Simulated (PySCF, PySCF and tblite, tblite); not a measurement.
# CH7B2P: a path driven as pyramidal inversion, and NMR exchange

Aim: the barrier and rate of pyramidal inversion in CH7B2P (`BCBP`), and what it does to NMR lines.

Programs: PySCF 2.14.0 with density-fitted response routines of our own, and tblite 0.8.0. All values are computed, except where a source is named. Atoms count from 0 throughout.

## 1. The molecule as given

11 atoms, charge 0, multiplicity 1; geometry from: force field or distance geometry start.

Bonds of the start (Å): B0–C1 1.57, B0–H4 1.19, B0–H5 1.19, B2–H8 1.19, B2–P3 1.92, C1–B2 1.59, C1–H6 1.11, C1–H7 1.13, P3–H10 1.44, P3–H9 1.45.

## 2. GFN2-xTB relaxation, start minimum

What the job is given:

```
{"job": {"xc": "GFN2-xTB", "basis": "xTB", "kind": "relax"}, "charge": 0, "multiplicity": 1}
B     -1.556800     0.876700     0.325900
C     -0.759600    -0.469300     0.493800
B      0.414900    -0.556200    -0.575600
P      2.252700    -0.616400    -0.034000
H     -1.614800     1.659300     1.218900
H     -2.150500     1.098500    -0.681900
H     -1.440200    -1.332200     0.367300
H     -0.314400    -0.504700     1.528600
H      0.144500    -0.570500    -1.729400
H      2.267400     0.759900     0.417200
H      2.762200    -0.342500    -1.356900
```

The run is started by

```bash
$ OMP_NUM_THREADS=1 python ens_run.py task.json out
```

The driver reads the study from task.json and runs its stages one after another.

What it wrote:

```text
step      E/eV     max force
  0    -289.73327    1.199
  1    -289.80665    0.737
  2    -289.85304    0.480
  3    -289.86540    0.450
  4    -289.88075    0.295
  5    -289.88646    0.285
  6    -289.89325    0.246
  7    -289.89778    0.273
  8    -289.90210    0.207
  9    -289.90531    0.185
 10    -289.90862    0.148
 11    -289.91239    0.196
 12    -289.91620    0.164
 13    -289.91856    0.111
 14    -289.91993    0.107
 15    -289.92162    0.124
 16    -289.92449    0.191
 17    -289.92857    0.256
 18    -289.93296    0.236
 19    -289.93698    0.170
 20    -289.94049    0.182
 21    -289.94481    0.254
 22    -289.95039    0.237
 23    -289.95448    0.172
 24    -289.95648    0.097
 25    -289.95775    0.091
 26    -289.95869    0.124
 27    -289.95982    0.110
 28    -289.96135    0.096
 29    -289.96289    0.099
 30    -289.96402    0.111
 31    -289.96568    0.113
 32    -289.96742    0.100
 33    -289.96895    0.074
 34    -289.97003    0.078
 35    -289.97085    0.074
 36    -289.97149    0.065
 37    -289.97214    0.084
 38    -289.97311    0.095
 39    -289.97456    0.118
 40    -289.97612    0.112
 41    -289.97718    0.091
 42    -289.97766    0.083
 43    -289.97797    0.050
 44    -289.97817    0.040
 45    -289.97862    0.049
 46    -289.97888    0.050
 47    -289.97918    0.040
 48    -289.97937    0.043
 49    -289.97955    0.039
 50    -289.97974    0.049
 51    -289.97995    0.057
 52    -289.98013    0.040
 53    -289.98030    0.043
 54    -289.98052    0.045
 55    -289.98081    0.064
 56    -289.98115    0.076
 57    -289.98145    0.058
 58    -289.98167    0.032
 59    -289.98188    0.035
 60    -289.98207    0.039
 61    -289.98226    0.041
 62    -289.98250    0.047
 63    -289.98278    0.052
 64    -289.98307    0.042
 65    -289.98331    0.038
 66    -289.98347    0.038
 67    -289.98359    0.034
 68    -289.98370    0.041
 69    -289.98381    0.026
 70    -289.98390    0.024
 71    -289.98401    0.027
 72    -289.98408    0.027
 73    -289.98428    0.038
 74    -289.98455    0.045
 75    -289.98491    0.055
 76    -289.98521    0.045
 77    -289.98538    0.025
 78    -289.98546    0.020
 79    -289.98552    0.018
 80    -289.98559    0.023
 81    -289.98564    0.023
 82    -289.98568    0.015
 83    -289.98571    0.011
 84    -289.98572    0.011
 85    -289.98574    0.014
 86    -289.98577    0.016
 87    -289.98580    0.015
 88    -289.98583    0.015
 89    -289.98586    0.018
 90    -289.98590    0.021
 91    -289.98595    0.026
 92    -289.98602    0.025
 93    -289.98612    0.030
 94    -289.98625    0.035
 95    -289.98644    0.053
 96    -289.98672    0.064
 97    -289.98708    0.059
 98    -289.98742    0.040
 99    -289.98764    0.032
100    -289.98773    0.016
101    -289.98776    0.009
102    -289.98777    0.007
103    -289.98778    0.010
104    -289.98778    0.008
105    -289.98779    0.006
106    -289.98779    0.003
```

The energy fell by 0.255 eV, and the atoms moved 0.40 Å (root mean square).

## 3. Relaxed scan, inversion

What the job is given:

```
{"job": {"xc": "GFN2-xTB", "basis": "xTB", "coordinate": [["t", [10, 2, 9, 3], 0.3333333333333333], ["t", [2, 9, 10, 3], 0.3333333333333333], ["t", [9, 10, 2, 3], 0.3333333333333333]], "kind": "drive"}, "charge": 0, "multiplicity": 1}
B     -1.370295     0.896083     0.287861
C     -0.779535    -0.543846     0.476454
B      0.352206    -0.688181    -0.611900
P      2.153122    -0.451526    -0.155439
H     -0.901604     1.802767     0.860820
H     -2.255303     1.078396    -0.454468
H     -1.546756    -1.299662     0.311309
H     -0.360590    -0.662664     1.476608
H      0.091383    -1.040482    -1.699298
H      2.044638     0.613349     0.717071
H      2.578159     0.298437    -1.234982
```

What it wrote:

```text
point  coordinate     E/eV
  0    -37.800     -289.90131
  1    -25.600     -289.74252
  2    -12.900     -289.62405
  3      0.000     -289.58445
  4     12.800     -289.62494
  5     25.600     -289.74300
  6     37.600     -289.89800
  7     48.000     -289.97815
```

The highest point is number 3, 7.3 kcal/mol above the first.

## 4. Nudged elastic band, leg 1

The job, as its differences from that of step 3:

```diff
@@ -1,2 +1,2 @@
-{"job": {"xc": "GFN2-xTB", "basis": "xTB", "coordinate": [["t", [10, 2, 9, 3], 0.3333333333333333], ["t", [2, 9, 10, 3], 0.3333333333333333], ["t", [9, 10, 2, 3], 0.3333333333333333]], "kind": "drive"}, "charge": 0, "multiplicity": 1}
+{"job": {"xc": "GFN2-xTB", "basis": "xTB", "kind": "neb"}, "charge": 0, "multiplicity": 1}
 B     -1.370295     0.896083     0.287861
```

What it wrote:

```text
image   E - E0 / eV
  0       0.0000
  1       0.1587
  2       0.4035
  3       0.1419
  4       0.0149
  5       0.0056
  6       0.0014
```

The highest point is number 2, 9.3 kcal/mol above the first.

## 5. Saddle search, leg 1

What the job is given:

```
{"job": {"xc": "GFN2-xTB", "basis": "xTB", "kind": "saddle"}, "charge": 0, "multiplicity": 1}
B     -1.410077     0.866464     0.298017
C     -0.849896    -0.574692     0.504039
B      0.261560    -0.643737    -0.644052
P      1.877548     0.014160    -0.334761
H     -0.897932     1.771356     0.839632
H     -2.301413     1.064731    -0.434278
H     -1.589314    -1.358560     0.355119
H     -0.391596    -0.706650     1.484154
H      0.044918    -1.084340    -1.708097
H      2.314803     0.582508     0.822367
H      2.941401     0.068759    -1.182139
```

What it wrote:

```text
step      E/eV     max force
  0    -289.58429   0.0145
  1    -289.58693   0.0357
  2    -289.58546   0.0088
  3    -289.58671   0.0108
  4    -289.58762   0.0179
  5    -289.58830   0.0209
  6    -289.58880   0.0110
  7    -289.58897   0.0189
  8    -289.58901   0.0014
lowest wavenumbers (cm-1): -473.5 47.0 188.3 202.6 245.8 417.2
```

Point group C1; 1 imaginary mode, 474i cm⁻¹, carried by H10, H9, P3. Steps downhill from it reached both ends.

## 6. DFT refinement, start: PBE0-D3(BJ)/def2-SVP

What the job is given:

```
{"job": {"xc": "PBE0", "basis": "def2-SVP", "kind": "refine"}, "charge": 0, "multiplicity": 1}
B     -1.370295     0.896083     0.287861
C     -0.779535    -0.543846     0.476454
B      0.352206    -0.688181    -0.611900
P      2.153122    -0.451526    -0.155439
H     -0.901604     1.802767     0.860820
H     -2.255303     1.078396    -0.454468
H     -1.546756    -1.299662     0.311309
H     -0.360590    -0.662664     1.476608
H      0.091383    -1.040482    -1.699298
H      2.044638     0.613349     0.717071
H      2.578159     0.298437    -1.234982
```

What it wrote:

```text
step      E/eV     max force
  0    -11780.00599   1.2877
  1    -11780.12593   0.3205
  2    -11780.13744   0.1734
  3    -11780.13780   0.2302
  4    -11780.14057   0.0483
  5    -11780.13968   0.2450
  6    -11780.14196   0.0681
  7    -11780.14271   0.0770
  8    -11780.14423   0.1000
  9    -11780.14580   0.1140
 10    -11780.14643   0.0352
 11    -11780.14665   0.0393
 12    -11780.14672   0.0367
 13    -11780.14675   0.0094
```

Wall time 47 s (1 thread of AMD EPYC 7B13, shared host); peak memory 0.49 GiB.

The energy fell by 0.141 eV, and the atoms moved 0.30 Å (root mean square).

DFT refinement, saddle of leg 1: PBE0-D3(BJ)/def2-SVP:

What the job is given:

```
{"job": {"xc": "PBE0", "basis": "def2-SVP", "kind": "refine"}, "charge": 0, "multiplicity": 1}
B     -1.541138     0.853997     0.283100
C     -0.803929    -0.501033     0.516526
B      0.282007    -0.542113    -0.656796
P      1.958037    -0.076434    -0.324675
H     -1.153660     1.830746     0.801574
H     -2.454290     0.915683    -0.446686
H     -1.464120    -1.361340     0.416365
H     -0.313472    -0.548745     1.489661
H      0.013801    -0.859594    -1.752692
H      2.472191     0.330342     0.868063
H      3.004572    -0.041509    -1.194439
```

What it wrote:

```text
step      E/eV     max force
  0    -11779.74899   1.3052
  1    -11779.86542   0.7015
  2    -11779.90424   0.1576
  3    -11779.90435   0.1562
  4    -11779.90703   0.0325
  5    -11779.90801   0.0887
  6    -11779.90864   0.0429
  7    -11779.91018   0.0488
  8    -11779.91174   0.0908
  9    -11779.91105   0.0118
```

It took 33 s on 1 thread of AMD EPYC 7B13, shared host; peak memory 0.48 GiB.

The energy fell by 0.162 eV, and the atoms moved 0.12 Å (root mean square).

DFT refinement, end: PBE0-D3(BJ)/def2-SVP:

What the job is given:

```
{"job": {"xc": "PBE0", "basis": "def2-SVP", "kind": "refine"}, "charge": 0, "multiplicity": 1}
B     -1.615190     0.820427     0.273133
C     -0.682950    -0.417389     0.516111
B      0.368168    -0.378852    -0.656472
P      2.055461     0.400586    -0.437010
H     -1.423574     1.820448     0.848168
H     -2.486103     0.754382    -0.504473
H     -1.260924    -1.337487     0.428282
H     -0.207537    -0.382809     1.496022
H      0.057728    -0.715922    -1.736121
H      2.407254    -0.053773     0.818682
H      2.831246    -0.510626    -1.126189
```

What it wrote:

```text
step      E/eV     max force
  0    -11780.01986   1.3133
  1    -11780.14602   0.3213
  2    -11780.15756   0.1805
  3    -11780.15666   0.1867
  4    -11780.16062   0.0497
  5    -11780.16068   0.0633
  6    -11780.16091   0.0464
  7    -11780.16100   0.0345
  8    -11780.16109   0.0070
```

It took 30 s on 1 thread of AMD EPYC 7B13, shared host; peak memory 0.48 GiB.

The energy fell by 0.141 eV, and the atoms moved 0.13 Å (root mean square).

## 7. Shieldings, start: PBE0/pcSseg-2

What the job is given:

```
{"job": {"kind": "nmr", "xc": "PBE0", "basis": "pcSseg-2", "pop": false}, "charge": 0, "multiplicity": 1}
B     -1.541315     0.853533     0.277190
C     -0.711081    -0.426491     0.569131
B      0.347786    -0.531344    -0.580234
P      2.200193    -0.624331    -0.253689
H     -1.435053     1.841545     0.967528
H     -2.284433     0.889960    -0.677437
H     -1.384743    -1.283556     0.364107
H     -0.282790    -0.476388     1.579265
H     -0.013792    -0.689716    -1.724536
H      2.377194     0.325414     0.789702
H      2.733459     0.124046    -1.336992
```

What it wrote:

```text
coarse grid: 9224 points
cycle   1  E = -433.0863408949  dE =  2.084e-02  |g| = 3.347e-01  |ddm| = 2.101e+00
cycle   2  E = -433.0804099850  dE =  5.931e-03  |g| = 3.611e-01  |ddm| = 5.130e-01
cycle   3  E = -433.1163450684  dE = -3.594e-02  |g| = 4.335e-02  |ddm| = 2.732e-01
cycle   4  E = -433.1168335290  dE = -4.885e-04  |g| = 1.873e-02  |ddm| = 5.911e-02
cycle   5  E = -433.1169349676  dE = -1.014e-04  |g| = 3.531e-03  |ddm| = 2.147e-02
cycle   6  E = -433.1169377585  dE = -2.791e-06  |g| = 1.471e-03  |ddm| = 4.686e-03
final grid: 83160 points
cycle   7  E = -433.1263553764  dE = -5.908e-05  |g| = 6.453e-03  |ddm| = 3.022e-02
cycle   8  E = -433.1263498063  dE =  5.570e-06  |g| = 7.920e-03  |ddm| = 9.684e-03
cycle   9  E = -433.1263664426  dE = -1.664e-05  |g| = 4.582e-04  |ddm| = 5.651e-03
cycle  10  E = -433.1263664894  dE = -4.679e-08  |g| = 2.160e-04  |ddm| = 6.915e-04
cycle  11  E = -433.1263665030  dE = -1.362e-08  |g| = 5.402e-05  |ddm| = 2.352e-04
cycle  12  E = -433.1263665038  dE = -8.092e-10  |g| = 8.316e-06  |ddm| = 5.215e-05
converged SCF energy = -433.1263665038

GIAO shielding tensors (ppm)
atom      isotropic    diamagn.    paramagn.     s11        s22        s33       span
  0 B       12.092     191.959    -179.867    -62.001    -28.341    126.619    188.620
  1 C      122.577     246.160    -123.583     40.674    133.434    193.623    152.949
  2 B        7.523     196.092    -188.569    -90.844    -15.953    129.366    220.210
  3 P      463.034     967.755    -504.721    368.114    448.839    572.148    204.034
  4 H       23.797      29.693      -5.896     17.247     26.582     27.561     10.313
  5 H       23.404      29.651      -6.248     16.676     26.329     27.206     10.529
  6 H       27.688      28.829      -1.141     24.332     26.975     31.758      7.426
  7 H       26.948      31.093      -4.145     25.584     26.570     28.690      3.106
  8 H       22.567      30.679      -8.112     15.138     25.559     27.006     11.868
  9 H       27.873      30.653      -2.780     23.720     26.596     33.305      9.585
 10 H       27.759      29.656      -1.897     23.690     25.720     33.867     10.177
```

It took 20 s on 1 thread of AMD EPYC 7B13, shared host; peak memory 0.87 GiB.

This run: HOMO -7.41 eV, LUMO -2.01 eV; dipole 0.37 D.

(Part 1 of 2 ends here.)
